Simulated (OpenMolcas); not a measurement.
# A workflow on BHICl (SMILES ClBI)

Aim: a single-point energy (HF/ANO-R0), then the vertical excitations (CASSCF(4,3)/ANO-R2) of BHICl. 

The calculation is run with OpenMolcas 26.06.

## (1) The system as given

BHICl has 4 atoms, charge 0, and is taken as a singlet. SMILES: `ClBI`. The coordinates come from a GFN2-xTB relaxation.

Bond lengths: Cl1–B2 1.682 Å, B2–I3 2.104 Å, B2–H4 1.170 Å. Angles: Cl1–B2–I3 121.5°, Cl1–B2–H4 120.1°, I3–B2–H4 118.4°.

## (2) The energy at HF/ANO-R0 (sfX2C) (run 1)

The input, mol.xyz:

```xyz
4

Cl    -1.608760    -0.521810     0.105850
B     -0.078170     0.143390    -0.107360
I      1.631210    -0.733780     0.751350
H      0.055730     1.112200    -0.749840
```

The input, step1.input:

```
* BClHI Hartree-Fock
>>> EXPORT MOLCAS_PRINT=2
&GATEWAY
COORD = mol.xyz
BASIS = ANO-R0
GROUP = NoSym
&SEWARD
&SCF
PRORBITALS = 1 2
```

Run with:

```sh
export MOLCAS_MEM=1860
pymolcas step1.input > step1.log
```

What it wrote:

```text
--- Start Module: gateway ---

                                              &GATEWAY

                       available to each process: 1.9 GB of memory, 1 thread

++    Symmetry information:
      ---------------------

                    Character Table for C1

                             E
                    a        1  x, y, xy, Rz, z, xz, Ry, yz, Rx, I
--

++    Basis set information:
      ----------------------

      Basis set label: CL.ANO-R...3S2P.

      Electronic valence basis set:
      ------------------
      Associated Effective Charge  17.000000 au
      Associated Actual Charge     17.000000 au
      Nuclear Model: Finite nucleus - Gaussian distribution
        Gaussian exponent, Xi/bohr**(-2):  3.84638E+08

      Shell  nPrim  nBasis  Cartesian Spherical Contaminant
         s      17       3        X
         p      11       2        X

      Basis set label: B.ANO-R...2S1P.

      Electronic valence basis set:
      ------------------
      Associated Effective Charge   5.000000 au
      Associated Actual Charge      5.000000 au
      Nuclear Model: Finite nucleus - Gaussian distribution
        Gaussian exponent, Xi/bohr**(-2):  7.11787E+08

      Shell  nPrim  nBasis  Cartesian Spherical Contaminant
         s      12       2        X
         p       7       1        X

      Basis set label: I.ANO-R...5S4P2D.

      Electronic valence basis set:
      ------------------
      Associated Effective Charge  53.000000 au
      Associated Actual Charge     53.000000 au
      Nuclear Model: Finite nucleus - Gaussian distribution
        Gaussian exponent, Xi/bohr**(-2):  1.84442E+08

      Shell  nPrim  nBasis  Cartesian Spherical Contaminant
         s      23       5        X
         p      18       4        X
         d      12       2                 X

      Basis set label: H.ANO-R...1S.

      Electronic valence basis set:
      ------------------
      Associated Effective Charge   1.000000 au
      Associated Actual Charge      1.000000 au
      Nuclear Model: Finite nucleus - Gaussian distribution
        Gaussian exponent, Xi/bohr**(-2):  2.12482E+09

      Shell  nPrim  nBasis  Cartesian Spherical Contaminant
         s       7       1        X
--

++    Molecular structure info:
      -------------------------

                    ************************************************
                    **** Cartesian Coordinates / bohr, angstrom ****
                    ************************************************

     Center  Label                x              y              z                     x              y              z
        1      CL1             -3.040116      -0.986078       0.200028             -1.608760      -0.521810       0.105850
        2      B2              -0.147720       0.270968      -0.202881             -0.078170       0.143390      -0.107360
        3      I3               3.082540      -1.386643       1.419846              1.631210      -0.733780       0.751350
        4      H4               0.105314       2.101753      -1.416992              0.055730       1.112200      -0.749840

                    ***************************************
                    *    InterNuclear Distances / bohr    *
                    ***************************************

               1 CL1           2 B2            3 I3            4 H4
    1 CL1      0.000000
    2 B2       3.179379        0.000000
    3 I3       6.255823        3.976870        0.000000
    4 H4       4.695017        2.211305        5.392628        0.000000

                    *******************************************
                    *    InterNuclear Distances / angstrom    *
                    *******************************************

               1 CL1           2 B2            3 I3            4 H4
    1 CL1      0.000000
    2 B2       1.682455        0.000000
    3 I3       3.310439        2.104469        0.000000
    4 H4       2.484496        1.170172        2.853656        0.000000
--

            Nuclear Potential Energy            253.10610150 au

--- Stop Module: gateway /rc=_RC_ALL_IS_WELL_ ---

--- Start Module: seward ---

                                              &SEWARD

                       available to each process: 1.9 GB of memory, 1 thread

               SEWARD will generate:
                  Multipole Moment integrals up to order  2
                  Kinetic Energy integrals
                  Nuclear Attraction integrals (finite nuclei - Gaussian type)
                  One-Electron Hamiltonian integrals
                  Velocity integrals
                  Relativistic X2C integrals
                  Orbital angular momentum around (  1.6295  -1.1809   1.0554 )
                  Velocity quadrupole around (  1.6295  -1.1809   1.0554 )
                  Atomic mean-field integrals
                  Two-Electron Repulsion integrals

                   Integrals are discarded if absolute value <: 1.00E-14
                   Integral cutoff threshold is set to       <: 1.00E-16

            Nuclear Potential Energy            253.10610150 au

      Basis set specifications :
      Symmetry species         a
      Basis functions           42

--- Stop Module: seward /rc=_RC_ALL_IS_WELL_ ---
--- Module seward spent 2 seconds ---

--- Start Module: scf ---

                                                &SCF

                       available to each process: 1.9 GB of memory, 1 thread

++    Input section:
      --------------

      Header of the integral files:

      Cartesian coordinates in angstrom:
      -----------------------------------------------------
      No.  Label        X            Y            Z
      -----------------------------------------------------
       1   CL1       -1.60876000  -0.52181000   0.10585000
       2   B2        -0.07817000   0.14339000  -0.10736000
       3   I3         1.63121000  -0.73378000   0.75135000
       4   H4         0.05573000   1.11220000  -0.74984000
      -----------------------------------------------------
      Nuclear repulsion energy =  253.10610150
--

++    Orbital specifications:
      -----------------------

      Symmetry species               1
                                     a
      Frozen orbitals                0
      Occupied orbitals             38
      Secondary orbitals             4
      Deleted orbitals               0
      Total number of orbitals      42
      Number of basis functions     42
--

      Molecular charge                           0.000

++    Optimization specifications:
      ----------------------------

      SCF Algorithm: Conventional
      Minimized density differences are used
      Number of density matrices in core                 5
      Maximum number of NDDO SCF iterations            400
      Maximum number of HF SCF iterations              400
      Threshold for SCF energy change             1.00E-09
      Threshold for density matrix                1.00E-04
      Threshold for Fock matrix                   1.50E-04
      Threshold for linear dependence             1.00E-09
      Threshold at which DIIS is turned on        1.50E-01
      Maximum depth in the DIIS procedure                5
      Maximum depth in the BFGS Hessian update          30
      Threshold at which QNR/C2DIIS is turned on  7.50E-02
      Threshold for Norm(delta) (QNR/C2DIIS)      1.00E-03
      All orbitals punched on: SCFORB
--

      Input vectors read from INPORB
      Orbital file label: *Guess orbitals

++ Convergence information
                                   SCF        iterations: Energy and convergence statistics

Iter     Tot. SCF        One-elec.       Two-elec.     Energy      Max Dij or  Max Fij      DNorm      TNorm      AccCon     Time
         Energy          Energy          Energy        Change      Delta Norm                                                in Sec.

 The total and one-electron energies are shifted by a value of      7000. a.u.

   1  -598.713366664 -3929.732809383  3077.913341219   0.00E+00    1.59E-01*   8.28E-02*    1.23E+01   6.18E+02   None         0.
   2  -598.768155423 -3929.934470646  3078.060213723  -5.48E-02*   1.19E-01*   3.75E-02*    1.19E+00   6.18E+02   EDIIS        0.
   3  -598.775005777 -3930.767490575  3078.886383299  -6.85E-03*   2.53E-02*   7.08E-03*    3.27E-01   6.18E+02   c2DIIS       0.
   4  -598.776256984 -3930.643040502  3078.760682018  -1.25E-03*   1.35E-02*   4.55E-03*    6.90E-02   6.18E+02   QNRc2DIIS    0.
   5  -598.776547344 -3930.702725778  3078.820076935  -2.90E-04*   1.45E-02*   1.86E-03*    1.44E-02   6.18E+02   QNRc2DIIS    0.
   6  -598.776654308 -3930.723720932  3078.840965125  -1.07E-04*   8.09E-04    4.40E-04*    3.13E-03   6.18E+02   QNRc2DIIS    0.
   7  -598.776655779 -3930.728215934  3078.845458656  -1.47E-06*   3.47E-04    7.28E-05     6.80E-04   6.18E+02   QNRc2DIIS    0.
   8  -598.776655887 -3930.726890029  3078.844132642  -1.08E-07*   8.63E-05    1.58E-05     3.37E-04   6.18E+02   QNRc2DIIS    0.
   9  -598.776655892 -3930.726883829  3078.844126437  -5.14E-09*   7.60E-06    2.57E-06     1.14E-04   6.18E+02   QNRc2DIIS    0.
  10  -598.776655893 -3930.726990318  3078.844232926  -9.28E-11    7.45E-07    2.69E-07     8.29E-05   6.18E+02   QNRc2DIIS    0.

       Convergence after  10 Iterations
--

 *****************************************************************************************************************************
 *                                             SCF/KS-DFT Program, Final results                                             *
 *                                                       Final Results                                                       *
 *****************************************************************************************************************************

::    Total SCF energy                              -7598.7766558925
      One-electron energy                          -10930.7269903178
      Two-electron energy                            3078.8442329256
      Nuclear repulsion energy                        253.1061014996
      Kinetic energy (interpolated)                  8781.9573806871
      Virial theorem                                    0.8652714112
      Total spin, S(S+1)                                0.0000000000
      Total spin, S                                     0.0000000000
      Max non-diagonal density matrix element           0.0000005497
      Max non-diagonal Fock matrix element              0.0000000384

      All orbitals with orbital energies smaller than  E(LUMO)+0.5 are printed

++    Molecular orbitals:
      -------------------

      Title: SCF orbitals

      Molecular orbitals for symmetry species 1: a

      Basis set list:
        1 CL1    1s                 10 B2     1s                 19 I3     5s                 28 I3     2pz                37 I3     4d0
        2 CL1    2s                 11 B2     2s                 20 I3     2px                29 I3     3pz                38 I3     3d1+
        3 CL1    3s                 12 B2     2px                21 I3     3px                30 I3     4pz                39 I3     4d1+
        4 CL1    2px                13 B2     2py                22 I3     4px                31 I3     5pz                40 I3     3d2+
        5 CL1    3px                14 B2     2pz                23 I3     5px                32 I3     3d2-               41 I3     4d2+
        6 CL1    2py                15 I3     1s                 24 I3     2py                33 I3     4d2-               42 H4     1s
        7 CL1    3py                16 I3     2s                 25 I3     3py                34 I3     3d1-
        8 CL1    2pz                17 I3     3s                 26 I3     4py                35 I3     4d1-
        9 CL1    3pz                18 I3     4s                 27 I3     5py                36 I3     3d0

  Index Energy  Occupation Coefficients ...

    1-1224.8797    2.0000         15 I3     1s     ( 0.988),

    2 -192.8434    2.0000         16 I3     2s     ( 0.972),

    3 -172.9428    2.0000         20 I3     2px    ( 0.809),    24 I3     2py    (-0.421),    28 I3     2pz    ( 0.409),

    4 -172.9422    2.0000         24 I3     2py    ( 0.557),    28 I3     2pz    ( 0.821),

    5 -172.9420    2.0000         20 I3     2px    ( 0.574),    24 I3     2py    ( 0.715),    28 I3     2pz    (-0.398),

    6 -105.1655    2.0000          1 CL1    1s     ( 0.999),

    7  -40.4414    2.0000         17 I3     3s     ( 0.983),

    8  -33.8223    2.0000         21 I3     3px    ( 0.812),    25 I3     3py    (-0.418),    29 I3     3pz    ( 0.407),

    9  -33.8188    2.0000         25 I3     3py    ( 0.557),    29 I3     3pz    ( 0.820),

   10  -33.8177    2.0000         21 I3     3px    ( 0.570),    25 I3     3py    ( 0.717),    29 I3     3pz    (-0.400),

   11  -23.8629    2.0000         32 I3     3d2-   ( 0.528),    34 I3     3d1-   ( 0.379),    36 I3     3d0    ( 0.301),    38 I3     3d1+   (-0.554),
                                  40 I3     3d2+   (-0.424),

   12  -23.8620    2.0000         32 I3     3d2-   ( 0.505),    36 I3     3d0    ( 0.579),    38 I3     3d1+   ( 0.616),

   13  -23.8609    2.0000         34 I3     3d1-   ( 0.460),    40 I3     3d2+   ( 0.762),

   14  -23.8575    2.0000         34 I3     3d1-   ( 0.365),    36 I3     3d0    (-0.570),    38 I3     3d1+   ( 0.518),    40 I3     3d2+   (-0.471),

   15  -23.8575    2.0000         32 I3     3d2-   (-0.544),    34 I3     3d1-   ( 0.706),    36 I3     3d0    ( 0.412),

   16  -10.6090    2.0000          2 CL1    2s     ( 0.999),

   17   -8.0092    2.0000          4 CL1    2px    ( 0.911),

   18   -8.0050    2.0000          6 CL1    2py    ( 0.558),     8 CL1    2pz    ( 0.820),

   19   -8.0039    2.0000          4 CL1    2px    ( 0.392),     6 CL1    2py    (-0.730),     8 CL1    2pz    ( 0.559),

   20   -7.8172    2.0000         10 B2     1s     ( 1.000),

   21   -7.7050    2.0000         18 I3     4s     ( 0.998),

   22   -5.5412    2.0000         22 I3     4px    ( 0.815),    26 I3     4py    (-0.413),

   23   -5.5301    2.0000         26 I3     4py    ( 0.558),    30 I3     4pz    ( 0.820),

   24   -5.5271    2.0000         22 I3     4px    ( 0.565),    26 I3     4py    ( 0.720),    30 I3     4pz    (-0.403),

   25   -2.2654    2.0000         33 I3     4d2-   ( 0.536),    35 I3     4d1-   ( 0.358),    37 I3     4d0    ( 0.294),    39 I3     4d1+   (-0.558),
                                  41 I3     4d2+   (-0.431),

   26   -2.2606    2.0000         33 I3     4d2-   ( 0.507),    37 I3     4d0    ( 0.576),    39 I3     4d1+   ( 0.618),

   27   -2.2573    2.0000         35 I3     4d1-   ( 0.459),    41 I3     4d2+   ( 0.758),

   28   -2.2452    2.0000         35 I3     4d1-   (-0.366),    37 I3     4d0    ( 0.573),    39 I3     4d1+   (-0.514),    41 I3     4d2+   ( 0.472),

   29   -2.2450    2.0000         33 I3     4d2-   (-0.529),    35 I3     4d1-   ( 0.717),    37 I3     4d0    ( 0.417),

   30   -1.1625    2.0000          3 CL1    3s     ( 0.830),

   31   -0.9214    2.0000         19 I3     5s     ( 0.827),

   32   -0.6966    2.0000          3 CL1    3s     (-0.378),     5 CL1    3px    ( 0.297),    11 B2     2s     ( 0.502),    19 I3     5s     (-0.358),

   33   -0.5849    2.0000          5 CL1    3px    (-0.588),    13 B2     2py    ( 0.390),

   34   -0.5294    2.0000          7 CL1    3py    ( 0.542),     9 CL1    3pz    (-0.341),    12 B2     2px    (-0.400),    19 I3     5s     ( 0.350),
                                  23 I3     5px    ( 0.285),

   35   -0.5145    2.0000          7 CL1    3py    ( 0.471),     9 CL1    3pz    ( 0.695),

   36   -0.4193    2.0000          5 CL1    3px    ( 0.349),     7 CL1    3py    (-0.520),     9 CL1    3pz    ( 0.410),    23 I3     5px    ( 0.453),
                                  42 H4     1s     ( 0.327),

   37   -0.3818    2.0000         27 I3     5py    ( 0.515),    31 I3     5pz    ( 0.758),

   38   -0.3714    2.0000         23 I3     5px    ( 0.550),    27 I3     5py    ( 0.722),    31 I3     5pz    (-0.407),

   39    0.0523    0.0000         13 B2     2py    (-0.561),    14 B2     2pz    (-0.824),

   40    0.2057    0.0000         11 B2     2s     ( 1.253),    23 I3     5px    ( 0.722),    42 H4     1s     (-0.651),

   41    0.3066    0.0000         11 B2     2s     (-0.802),    13 B2     2py    (-0.969),    42 H4     1s     ( 1.488),

   42    0.3727    0.0000          3 CL1    3s     ( 0.804),     5 CL1    3px    ( 0.831),    12 B2     2px    ( 1.073),    13 B2     2py    ( 0.551),

--

++    Molecular charges:
      ------------------

      Mulliken charges per centre and basis function type
      ---------------------------------------------------

                CL1     B2      I3      H4
      1s       2.0000  2.0003  2.0000  0.8071
      2s       2.0003  1.0786  2.0000  0.0000
      2px      2.0001  0.7725  2.0000  0.0000
      2pz      2.0000  0.6374  2.0000  0.0000
      2py      2.0000  0.8683  2.0000  0.0000
      3s       1.8847  0.0000  2.0000  0.0000
      3px      1.4808  0.0000  2.0000  0.0000
      3pz      1.8030  0.0000  2.0000  0.0000
      3py      1.7920  0.0000  2.0000  0.0000
      4s       0.0000  0.0000  2.0001  0.0000
      3d2+     0.0000  0.0000  2.0000  0.0000
      3d1+     0.0000  0.0000  2.0000  0.0000
      3d0      0.0000  0.0000  2.0000  0.0000
      3d1-     0.0000  0.0000  2.0000  0.0000
      3d2-     0.0000  0.0000  2.0000  0.0000
      4px      0.0000  0.0000  2.0001  0.0000
      4pz      0.0000  0.0000  2.0000  0.0000
      4py      0.0000  0.0000  2.0000  0.0000
      5s       0.0000  0.0000  1.9060  0.0000
      4d2+     0.0000  0.0000  1.9998  0.0000
      4d1+     0.0000  0.0000  1.9998  0.0000
      4d0      0.0000  0.0000  1.9999  0.0000
      4d1-     0.0000  0.0000  1.9999  0.0000
      4d2-     0.0000  0.0000  1.9998  0.0000
      5px      0.0000  0.0000  1.4484  0.0000
      5pz      0.0000  0.0000  1.7385  0.0000
      5py      0.0000  0.0000  1.7825  0.0000
      Total   16.9609  5.3571 52.8748  0.8071

      N-E      0.0391 -0.3571  0.1252  0.1929

      Total electronic charge=   76.000000

      Total            charge=   -0.000000
--

++    Static properties:
      ------------------

      LoProp Charges per center

                   CL1      B2       I3       H4
      Nuclear     17.0000   5.0000  53.0000   1.0000
      Electronic -16.8560  -5.3952 -52.8364  -0.9124

      Total        0.1440  -0.3952   0.1636   0.0876
--

++    Natural Bond Order analysis
      ---------------------------
      Based on LoProp computed density
      -------------------------------------------------------------------------------------
      Atom A       Atom B       Bond Order
      -------------------------------------------------------------------------------------
      NBO located      0.997 non-bonded electrons on atom CL1
      NBO located      1.000 non-bonded electrons on atom CL1
      NBO located      1.000 non-bonded electrons on atom CL1
      NBO located      1.000 non-bonded electrons on atom CL1
      NBO located      1.000 non-bonded electrons on atom CL1
      NBO located      0.996 non-bonded electrons on atom B2
      NBO located      0.928 non-bonded electrons on atom B2
      NBO located      0.981 non-bonded electrons on atom I3
      NBO located      0.996 non-bonded electrons on atom I3
      NBO located      0.999 non-bonded electrons on atom I3
      NBO located      1.001 non-bonded electrons on atom I3
      NBO located      1.000 non-bonded electrons on atom I3
      NBO located      1.000 non-bonded electrons on atom I3
      NBO located      1.000 non-bonded electrons on atom I3
      NBO located      1.000 non-bonded electrons on atom I3
      NBO located      1.000 non-bonded electrons on atom I3
      NBO located      1.000 non-bonded electrons on atom I3
      NBO located      1.000 non-bonded electrons on atom I3
      NBO located      1.000 non-bonded electrons on atom I3
      NBO located      1.000 non-bonded electrons on atom I3
      NBO located      1.000 non-bonded electrons on atom I3
      NBO located      1.000 non-bonded electrons on atom I3
      NBO located      1.000 non-bonded electrons on atom I3
      NBO located      1.000 non-bonded electrons on atom I3
      NBO located      1.000 non-bonded electrons on atom I3
      NBO located      1.000 non-bonded electrons on atom I3
      NBO located      1.000 non-bonded electrons on atom I3
      NBO located      1.000 non-bonded electrons on atom I3
      NBO located      1.000 non-bonded electrons on atom I3
      NBO located      1.000 non-bonded electrons on atom I3
      NBO located      1.000 non-bonded electrons on atom I3
      The remaining    8.063 electrons are to be considered as diffuse
--

++    Molecular properties:
      ---------------------

      Charge (e):
                      =   -0.0000
      Dipole Moment (debye):
      Origin of the operator (angstrom)=    0.8623   -0.6249    0.5585
                   X= -5.0559E-02               Y= -3.3298E-01               Z=  2.2039E-01           Total=  4.0250E-01
      Quadrupole Moment (debye*angstrom):
      Origin of the operator (angstrom)=    0.8623   -0.6249    0.5585
                  XX= -4.8189E+01              XY= -2.5453E-01              XZ=  6.9363E-02              YY= -4.9230E+01
                  YZ=  1.1042E+00              ZZ= -4.8295E+01
      In traceless form (debye*angstrom)
                  XX=  5.7313E-01              XY= -3.8179E-01              XZ=  1.0404E-01              YY= -9.8761E-01
                  YZ=  1.6563E+00              ZZ=  4.1447E-01
--

--- Stop Module: scf /rc=_RC_ALL_IS_WELL_ ---

.##################.
.# Happy landing! #.
.##################.

    Timing: Wall=3.38 User=2.90 System=0.47
```

Wall time 3.6 s (1 thread of Arm Neoverse V2, shared host); peak memory 0.41 GiB.

(Continued in part 2 of 2.)
